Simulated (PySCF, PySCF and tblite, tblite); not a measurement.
# C₆H₁₂O: conformers and averaged spectra, part 2 of 4

PySCF and tblite. Atoms count from 0. The steps go on from the part before.

## 10. Shieldings, conformer 2: PBE0/pcSseg-1 in chloroform

Job settings and geometry (Å):

```
{"job": {"xc": "PBE0", "basis": "pcSseg-1", "solvent": "chloroform", "kind": "nmr", "pop": false}, "charge": 0, "multiplicity": 1}
O     -2.440424     0.686327     0.579316
C     -1.239451     0.359886    -0.075862
C     -0.092872     0.795938     0.820547
C      1.261427     0.433452     0.222137
C      1.351732    -1.056186    -0.094527
C      0.203743    -1.500286    -0.995488
C     -1.145860    -1.129900    -0.389964
H     -3.170845     0.396091     0.023044
H     -1.153728     0.919235    -1.034069
H     -0.224448     0.297293     1.797054
H     -0.173520     1.878485     1.006341
H      2.069892     0.731839     0.908399
H      1.418032     1.011396    -0.706930
H      1.313313    -1.629670     0.849237
H      2.320768    -1.292172    -0.563249
H      0.307762    -1.013237    -1.982216
H      0.252879    -2.585060    -1.181658
H     -1.304645    -1.680996     0.553901
H     -1.967837    -1.419631    -1.068727
```

Standard output:

```text
coarse grid: 15048 points
cycle   1  E = -310.5547114763  dE =  7.724e-01  |g| = 6.511e-01  |ddm| = 3.694e+00
cycle   2  E = -310.5075880987  dE =  4.712e-02  |g| = 8.408e-01  |ddm| = 1.284e+00
cycle   3  E = -310.6412771556  dE = -1.337e-01  |g| = 5.638e-02  |ddm| = 7.789e-01
cycle   4  E = -310.6416796133  dE = -4.025e-04  |g| = 3.226e-02  |ddm| = 6.234e-02
cycle   5  E = -310.6419112659  dE = -2.317e-04  |g| = 5.404e-03  |ddm| = 3.129e-02
cycle   6  E = -310.6419175229  dE = -6.257e-06  |g| = 7.659e-04  |ddm| = 5.520e-03
final grid: 142920 points
cycle   7  E = -310.6965075527  dE = -4.592e-05  |g| = 1.070e-02  |ddm| = 3.000e-02
cycle   8  E = -310.6964856263  dE =  2.193e-05  |g| = 1.487e-02  |ddm| = 2.079e-02
cycle   9  E = -310.6965337278  dE = -4.810e-05  |g| = 8.950e-04  |ddm| = 1.213e-02
cycle  10  E = -310.6965338689  dE = -1.411e-07  |g| = 2.972e-04  |ddm| = 9.571e-04
cycle  11  E = -310.6965338854  dE = -1.650e-08  |g| = 4.861e-05  |ddm| = 2.704e-04
cycle  12  E = -310.6965338859  dE = -4.901e-10  |g| = 5.490e-06  |ddm| = 5.249e-05
converged SCF energy = -310.6965338859

GIAO shielding tensors (ppm)
atom      isotropic    diamagn.    paramagn.     s11        s22        s33       span
  0 O      271.753     387.510    -115.757    229.340    271.042    314.878     85.537
  1 C      113.036     244.453    -131.417     92.625     98.298    148.186     55.561
  2 C      148.867     246.256     -97.390    139.200    147.980    159.420     20.219
  3 C      158.068     246.524     -88.456    153.349    154.711    166.145     12.797
  4 C      157.186     246.488     -89.302    153.047    157.635    160.875      7.827
  5 C      158.203     246.989     -88.786    152.619    154.605    167.385     14.767
  6 C      145.129     248.355    -103.226    133.762    141.989    159.636     25.874
  7 H       30.438      30.616      -0.178     21.436     26.964     42.914     21.479
  8 H       27.890      31.281      -3.391     23.961     28.754     30.954      6.993
  9 H       30.255      30.598      -0.344     27.121     28.875     34.768      7.647
 10 H       29.410      29.864      -0.454     24.862     28.027     35.341     10.478
 11 H       29.610      29.347       0.263     24.459     27.499     36.871     12.412
 12 H       30.068      30.455      -0.386     26.184     28.080     35.942      9.759
 13 H       30.252      30.001       0.251     26.586     28.037     36.133      9.547
 14 H       29.796      28.975       0.821     25.033     27.540     36.815     11.782
 15 H       30.070      30.243      -0.173     26.199     28.150     35.862      9.664
 16 H       29.654      28.721       0.934     24.512     27.557     36.894     12.382
 17 H       30.236      30.756      -0.520     27.291     28.915     34.501      7.210
 18 H       29.605      30.378      -0.773     25.254     28.427     35.132      9.878
```

It took 24 s on 1 thread of Arm Neoverse V2, shared host; peak memory 1.1 GiB.

This run: HOMO -7.60 eV, LUMO 1.56 eV; dipole 1.93 D.

## 11. Single-point energy, conformer 2: PBE0/def2-TZVP in chloroform

Changed since step 10:

```diff
@@ -1,2 +1,2 @@
-{"job": {"xc": "PBE0", "basis": "pcSseg-1", "solvent": "chloroform", "kind": "nmr", "pop": false}, "charge": 0, "multiplicity": 1}
+{"job": {"xc": "PBE0", "basis": "def2-TZVP", "solvent": "chloroform", "kind": "sp"}, "charge": 0, "multiplicity": 1}
 O     -2.440424     0.686327     0.579316
```

Standard output:

```text
coarse grid: 15048 points
cycle   1  E = -310.7678237657  dE =  7.617e-01  |g| = 6.774e-01  |ddm| = 3.026e+00
cycle   2  E = -310.6993960999  dE =  6.843e-02  |g| = 9.234e-01  |ddm| = 2.836e+00
cycle   3  E = -310.8611615841  dE = -1.618e-01  |g| = 6.861e-02  |ddm| = 2.096e+00
cycle   4  E = -310.8617229218  dE = -5.613e-04  |g| = 4.105e-02  |ddm| = 9.818e-02
cycle   5  E = -310.8620915263  dE = -3.686e-04  |g| = 6.982e-03  |ddm| = 4.384e-02
cycle   6  E = -310.8621021951  dE = -1.067e-05  |g| = 1.233e-03  |ddm| = 6.582e-03
cycle   7  E = -310.8621024933  dE = -2.982e-07  |g| = 4.697e-04  |ddm| = 1.172e-03
final grid: 142920 points
cycle   8  E = -310.8484997145  dE = -1.054e-04  |g| = 9.762e-03  |ddm| = 9.767e-02
cycle   9  E = -310.8484825966  dE =  1.712e-05  |g| = 1.324e-02  |ddm| = 2.158e-02
cycle  10  E = -310.8485207347  dE = -3.814e-05  |g| = 1.144e-03  |ddm| = 1.242e-02
cycle  11  E = -310.8485209484  dE = -2.137e-07  |g| = 3.982e-04  |ddm| = 2.086e-03
cycle  12  E = -310.8485209783  dE = -2.993e-08  |g| = 9.358e-05  |ddm| = 6.262e-04
cycle  13  E = -310.8485209802  dE = -1.824e-09  |g| = 7.208e-06  |ddm| = 1.198e-04
cycle  14  E = -310.8485209802  dE = -1.023e-11  |g| = 2.667e-06  |ddm| = 1.439e-05
converged SCF energy = -310.8485209802
```

Run time: 29 s. Hardware: 1 thread of Arm Neoverse V2, shared host; peak memory 1.2 GiB.

In short: HOMO -7.60 eV, LUMO 1.28 eV; dipole 1.93 D.

## 12. Shieldings, conformer 3: PBE0/pcSseg-1 in chloroform

Job settings and geometry (Å):

```
{"job": {"xc": "PBE0", "basis": "pcSseg-1", "solvent": "chloroform", "kind": "nmr", "pop": false}, "charge": 0, "multiplicity": 1}
O      1.922020     0.091208    -0.941928
C      1.363877     0.345257     0.328883
C      0.294048     1.436757     0.266334
C     -0.962872     0.958087    -0.455861
C     -1.517247    -0.316756     0.173458
C     -0.455832    -1.411038     0.237257
C      0.799403    -0.928794     0.959783
H      1.218788    -0.223835    -1.518761
H      2.206908     0.704953     0.940711
H      0.718125     2.324014    -0.229733
H      0.031254     1.736484     1.296134
H     -0.727181     0.768894    -1.520411
H     -1.725608     1.753110    -0.461680
H     -2.402770    -0.668412    -0.380328
H     -1.860999    -0.090507     1.199058
H     -0.855357    -2.313365     0.727105
H     -0.191951    -1.726485    -0.790120
H      1.579850    -1.705929     0.952431
H      0.555738    -0.724391     2.017245
```

Standard output:

```text
coarse grid: 15048 points
cycle   1  E = -310.5519938805  dE =  7.633e-01  |g| = 6.541e-01  |ddm| = 3.693e+00
cycle   2  E = -310.5016432120  dE =  5.035e-02  |g| = 8.542e-01  |ddm| = 1.201e+00
cycle   3  E = -310.6389547773  dE = -1.373e-01  |g| = 6.631e-02  |ddm| = 7.372e-01
cycle   4  E = -310.6396311950  dE = -6.764e-04  |g| = 3.038e-02  |ddm| = 6.758e-02
cycle   5  E = -310.6398311756  dE = -2.000e-04  |g| = 7.563e-03  |ddm| = 3.071e-02
cycle   6  E = -310.6398434235  dE = -1.225e-05  |g| = 1.032e-03  |ddm| = 7.880e-03
cycle   7  E = -310.6398436441  dE = -2.206e-07  |g| = 3.181e-04  |ddm| = 1.010e-03
final grid: 142920 points
cycle   8  E = -310.6953138174  dE = -5.639e-05  |g| = 1.054e-02  |ddm| = 3.468e-02
cycle   9  E = -310.6952930945  dE =  2.072e-05  |g| = 1.462e-02  |ddm| = 2.008e-02
cycle  10  E = -310.6953391025  dE = -4.601e-05  |g| = 9.261e-04  |ddm| = 1.162e-02
cycle  11  E = -310.6953392490  dE = -1.464e-07  |g| = 3.281e-04  |ddm| = 9.470e-04
cycle  12  E = -310.6953392694  dE = -2.045e-08  |g| = 6.448e-05  |ddm| = 3.077e-04
cycle  13  E = -310.6953392703  dE = -8.523e-10  |g| = 5.702e-06  |ddm| = 6.740e-05
converged SCF energy = -310.6953392703

GIAO shielding tensors (ppm)
atom      isotropic    diamagn.    paramagn.     s11        s22        s33       span
  0 O      290.114     392.983    -102.868    260.001    296.749    313.592     53.591
  1 C      118.162     244.426    -126.264     94.232    106.637    153.616     59.384
  2 C      149.955     247.070     -97.114    139.256    150.898    159.712     20.456
  3 C      162.911     246.974     -84.063    151.512    159.982    177.238     25.726
  4 C      156.770     246.385     -89.615    153.345    157.176    159.789      6.444
  5 C      162.915     246.979     -84.064    151.515    160.039    177.191     25.676
  6 C      149.909     247.101     -97.192    139.214    150.826    159.688     20.474
  7 H       29.707      33.611      -3.904     21.090     28.640     39.392     18.302
  8 H       27.637      29.993      -2.356     24.054     26.206     32.649      8.596
  9 H       29.620      29.674      -0.054     25.409     27.422     36.029     10.620
 10 H       29.892      30.521      -0.629     26.612     27.570     35.494      8.882
 11 H       29.918      30.853      -0.934     26.525     28.371     34.859      8.334
 12 H       29.831      29.234       0.597     24.738     27.421     37.335     12.597
 13 H       29.730      29.252       0.479     24.964     27.447     36.780     11.815
 14 H       30.127      29.991       0.136     26.260     28.179     35.943      9.683
 15 H       29.835      29.124       0.711     24.742     27.422     37.341     12.599
 16 H       29.914      30.776      -0.863     26.523     28.371     34.848      8.325
 17 H       29.620      29.582       0.038     25.407     27.425     36.027     10.620
 18 H       29.896      30.459      -0.564     26.621     27.573     35.493      8.873
```

It took 24 s on 1 thread of Arm Neoverse V2, shared host; peak memory 1.2 GiB.

Key values: HOMO -7.56 eV, LUMO 1.30 eV; dipole 2.11 D.

## 13. Single-point energy, conformer 3: PBE0/def2-TZVP in chloroform

Changed since step 12:

```diff
@@ -1,2 +1,2 @@
-{"job": {"xc": "PBE0", "basis": "pcSseg-1", "solvent": "chloroform", "kind": "nmr", "pop": false}, "charge": 0, "multiplicity": 1}
+{"job": {"xc": "PBE0", "basis": "def2-TZVP", "solvent": "chloroform", "kind": "sp"}, "charge": 0, "multiplicity": 1}
 O      1.922020     0.091208    -0.941928
```

Standard output:

```text
coarse grid: 15048 points
cycle   1  E = -310.7640502648  dE =  7.528e-01  |g| = 6.805e-01  |ddm| = 3.050e+00
cycle   2  E = -310.6936558784  dE =  7.039e-02  |g| = 9.327e-01  |ddm| = 1.682e+00
cycle   3  E = -310.8576992191  dE = -1.640e-01  |g| = 7.697e-02  |ddm| = 1.170e+00
cycle   4  E = -310.8585801987  dE = -8.810e-04  |g| = 3.728e-02  |ddm| = 8.559e-02
cycle   5  E = -310.8588723606  dE = -2.922e-04  |g| = 9.732e-03  |ddm| = 3.526e-02
cycle   6  E = -310.8588930685  dE = -2.071e-05  |g| = 1.416e-03  |ddm| = 1.041e-02
cycle   7  E = -310.8588934731  dE = -4.046e-07  |g| = 5.122e-04  |ddm| = 1.428e-03
final grid: 142920 points
cycle   8  E = -310.8463018443  dE = -1.178e-04  |g| = 9.991e-03  |ddm| = 1.324e-01
cycle   9  E = -310.8462848720  dE =  1.697e-05  |g| = 1.344e-02  |ddm| = 2.176e-02
cycle  10  E = -310.8463238509  dE = -3.898e-05  |g| = 1.220e-03  |ddm| = 1.065e-02
cycle  11  E = -310.8463240959  dE = -2.450e-07  |g| = 4.036e-04  |ddm| = 1.576e-03
cycle  12  E = -310.8463241259  dE = -3.004e-08  |g| = 1.208e-04  |ddm| = 5.487e-04
cycle  13  E = -310.8463241290  dE = -3.023e-09  |g| = 9.958e-06  |ddm| = 1.343e-04
cycle  14  E = -310.8463241290  dE = -1.683e-11  |g| = 4.050e-06  |ddm| = 2.278e-05
converged SCF energy = -310.8463241290
```

Wall time 29 s (1 thread of Arm Neoverse V2, shared host); peak memory 1.2 GiB.

Key values: HOMO -7.54 eV, LUMO 1.05 eV; dipole 2.15 D.

## 14. Shieldings, conformer 4: PBE0/pcSseg-1 in chloroform

Job settings and geometry (Å):

```
{"job": {"xc": "PBE0", "basis": "pcSseg-1", "solvent": "chloroform", "kind": "nmr", "pop": false}, "charge": 0, "multiplicity": 1}
O     -1.182097     1.086391    -1.343228
C     -1.091249     0.787822     0.034347
C     -0.559527    -0.634994     0.147236
C      0.879429    -0.741795    -0.347532
C      1.791605     0.244795     0.375529
C      1.265977     1.672303     0.258217
C     -0.171314     1.771393     0.758401
H     -1.446864     2.007649    -1.431778
H     -2.097249     0.828545     0.499925
H     -1.220018    -1.305604    -0.424701
H     -0.620448    -0.945023     1.204798
H      0.895068    -0.527765    -1.428958
H      1.247623    -1.772683    -0.221551
H      2.817968     0.181252    -0.021134
H      1.854657    -0.031654     1.444596
H      1.911916     2.372672     0.811797
H      1.295306     1.981374    -0.800406
H     -0.559531     2.798780     0.636466
H     -0.210665     1.557414     1.841123
```

Standard output:

```text
coarse grid: 15048 points
cycle   1  E = -310.5502285455  dE =  7.670e-01  |g| = 6.642e-01  |ddm| = 3.694e+00
cycle   2  E = -310.4877736480  dE =  6.245e-02  |g| = 8.924e-01  |ddm| = 1.265e+00
cycle   3  E = -310.6406779628  dE = -1.529e-01  |g| = 5.830e-02  |ddm| = 7.949e-01
cycle   4  E = -310.6411620698  dE = -4.841e-04  |g| = 2.931e-02  |ddm| = 6.246e-02
cycle   5  E = -310.6413472160  dE = -1.851e-04  |g| = 6.948e-03  |ddm| = 2.889e-02
cycle   6  E = -310.6413574315  dE = -1.022e-05  |g| = 1.070e-03  |ddm| = 6.761e-03
cycle   7  E = -310.6413576665  dE = -2.349e-07  |g| = 2.997e-04  |ddm| = 9.928e-04
final grid: 142920 points
cycle   8  E = -310.6957480639  dE = -5.516e-05  |g| = 1.047e-02  |ddm| = 3.564e-02
cycle   9  E = -310.6957285488  dE =  1.952e-05  |g| = 1.434e-02  |ddm| = 2.037e-02
cycle  10  E = -310.6957733037  dE = -4.475e-05  |g| = 7.611e-04  |ddm| = 1.132e-02
cycle  11  E = -310.6957734002  dE = -9.652e-08  |g| = 3.223e-04  |ddm| = 8.159e-04
cycle  12  E = -310.6957734195  dE = -1.932e-08  |g| = 5.950e-05  |ddm| = 2.880e-04
cycle  13  E = -310.6957734203  dE = -7.337e-10  |g| = 5.611e-06  |ddm| = 7.299e-05
converged SCF energy = -310.6957734203

GIAO shielding tensors (ppm)
atom      isotropic    diamagn.    paramagn.     s11        s22        s33       span
  0 O      282.093     390.379    -108.286    215.060    280.283    350.935    135.875
  1 C      117.340     242.981    -125.641     97.214    103.211    151.595     54.381
  2 C      151.055     245.803     -94.748    142.696    151.699    158.769     16.072
  3 C      162.524     245.546     -83.022    154.297    159.996    173.280     18.983
  4 C      156.013     245.913     -89.901    152.249    157.216    158.573      6.324
  5 C      162.561     245.790     -83.228    153.579    160.116    173.989     20.410
  6 C      147.789     247.839    -100.050    136.573    148.603    158.192     21.619
  7 H       30.909      31.660      -0.750     22.103     27.031     43.594     21.491
  8 H       27.348      30.233      -2.885     23.364     25.953     32.727      9.362
  9 H       29.522      29.901      -0.379     25.351     27.337     35.878     10.527
 10 H       29.998      30.655      -0.657     26.739     27.650     35.606      8.867
 11 H       29.477      30.025      -0.548     25.952     28.119     34.361      8.409
 12 H       30.022      29.543       0.478     24.882     27.797     37.386     12.504
 13 H       29.697      28.557       1.140     24.989     27.464     36.638     11.649
 14 H       30.122      29.688       0.434     26.245     28.255     35.865      9.620
 15 H       29.998      28.230       1.768     24.849     27.797     37.348     12.500
 16 H       29.510      29.665      -0.154     25.989     28.216     34.325      8.336
 17 H       29.773      29.959      -0.186     25.757     27.670     35.893     10.137
 18 H       29.872      30.297      -0.425     26.918     27.387     35.310      8.392
```

Run time: 24 s. Hardware: 1 thread of Arm Neoverse V2, shared host; peak memory 1.2 GiB.

Key values: HOMO -7.55 eV, LUMO 1.34 eV; dipole 1.81 D.

## 15. Single-point energy, conformer 4: PBE0/def2-TZVP in chloroform

Changed since step 14:

```diff
@@ -1,2 +1,2 @@
-{"job": {"xc": "PBE0", "basis": "pcSseg-1", "solvent": "chloroform", "kind": "nmr", "pop": false}, "charge": 0, "multiplicity": 1}
+{"job": {"xc": "PBE0", "basis": "def2-TZVP", "solvent": "chloroform", "kind": "sp"}, "charge": 0, "multiplicity": 1}
 O     -1.182097     1.086391    -1.343228
```

Standard output:

```text
coarse grid: 15048 points
cycle   1  E = -310.7609305080  dE =  7.574e-01  |g| = 6.922e-01  |ddm| = 3.047e+00
cycle   2  E = -310.6731472884  dE =  8.778e-02  |g| = 9.811e-01  |ddm| = 2.136e+00
cycle   3  E = -310.8585978257  dE = -1.855e-01  |g| = 6.980e-02  |ddm| = 1.545e+00
cycle   4  E = -310.8592768997  dE = -6.791e-04  |g| = 3.692e-02  |ddm| = 8.410e-02
cycle   5  E = -310.8595640959  dE = -2.872e-04  |g| = 8.743e-03  |ddm| = 3.690e-02
cycle   6  E = -310.8595805067  dE = -1.641e-05  |g| = 1.539e-03  |ddm| = 8.336e-03
cycle   7  E = -310.8595809866  dE = -4.799e-07  |g| = 4.895e-04  |ddm| = 1.500e-03
final grid: 142920 points
cycle   8  E = -310.8467378036  dE = -1.171e-04  |g| = 9.918e-03  |ddm| = 1.362e-01
cycle   9  E = -310.8467212445  dE =  1.656e-05  |g| = 1.327e-02  |ddm| = 2.183e-02
cycle  10  E = -310.8467598024  dE = -3.856e-05  |g| = 9.832e-04  |ddm| = 1.088e-02
cycle  11  E = -310.8467599523  dE = -1.499e-07  |g| = 4.005e-04  |ddm| = 1.366e-03
cycle  12  E = -310.8467599813  dE = -2.903e-08  |g| = 1.130e-04  |ddm| = 5.720e-04
cycle  13  E = -310.8467599839  dE = -2.617e-09  |g| = 1.098e-05  |ddm| = 1.315e-04
cycle  14  E = -310.8467599840  dE = -2.240e-11  |g| = 5.533e-06  |ddm| = 2.236e-05
converged SCF energy = -310.8467599840
```

It took 29 s on 1 thread of Arm Neoverse V2, shared host; peak memory 1.2 GiB.

Key values: HOMO -7.53 eV, LUMO 1.06 eV; dipole 1.78 D.

(Continued in part 3 of 4.)
